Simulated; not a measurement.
# TiMo: the cost of one run

Program: an electronic-structure code. Level of theory: DFT PBE, scalar-relativistic, plane waves, PAW. These are calculated values, not measurements.

## Step 1: The structure to begin with

It takes space group Cmmm (No. 65, orthorhombic). Conventional cell: a = 3.340 Å, b = 4.980 Å, c = 4.503 Å, α = 90.00°, β = 90.00°, γ = 90.00°. Zr (site symmetry mmm) has 4 Mo at 2.80 Å and 4 Zr at 3.00 Å as nearest neighbours. Mo (site symmetry mmm) is surrounded by 4 Zr at 2.80 Å and 4 Mo at 3.00 Å.

As a file:

```cif
data_structure
_symmetry_space_group_name_H-M 'P 1'
_symmetry_Int_Tables_number 1
_cell_length_a 2.9982
_cell_length_b 2.9982
_cell_length_c 4.5027
_cell_angle_alpha 90.000
_cell_angle_beta 90.000
_cell_angle_gamma 112.305
_cell_volume 37.45
loop_
_atom_site_label
_atom_site_type_symbol
_atom_site_fract_x
_atom_site_fract_y
_atom_site_fract_z
_atom_site_occupancy
Zr1 Zr 0.50000 0.50000 0.50000 1
Mo1 Mo 0.00000 0.00000 0.00000 1
```

The structure comes from the Materials Project (structure only).

## Step 2: Substitution of an element, cell strained: Zr → Ti, first probe

The change: Ti takes all sites of Zr, and lengths are scaled by 0.973 as a first guess of the size; strain xx, yy, zz, yz, xz, xy = -3.6, -3.6, -3.6, +0.0, +0.0, +0.0 %.

Input file input.yaml:

```yaml
crystal:
  lattice:
    - [1.5650070171, -2.3335944229, 0.0]
    - [1.5650070171, 2.3335944229, 0.0]
    - [0.0, 0.0, 4.2196440914]
  atoms:
    - { symbol: Ti, position: [0.5, 0.5, 0.5] }
    - { symbol: Mo, position: [0.0, 0.0, 0.0] }
basis:
  ecutwfc: 420
kpoints:
  mp_grid: { grid: [8, 8, 4] }
hamiltonian:
  xc: pbe
scf:
  occupations: { method: gaussian, width: 0.1 }
output:
  forces: true
  stress: true
  eigenvalues: true
```

Launch:

```
dft run input.yaml --threads 1 --pin off --max-ram 1331MiB --backend cpu --events-out ev --progress --plain --runs-dir out
```

Q: Estimate wall time and peak memory on 1 thread of an x86-64 CPU, shared host.

About 1.5 s, with a peak of 0.39 GiB.
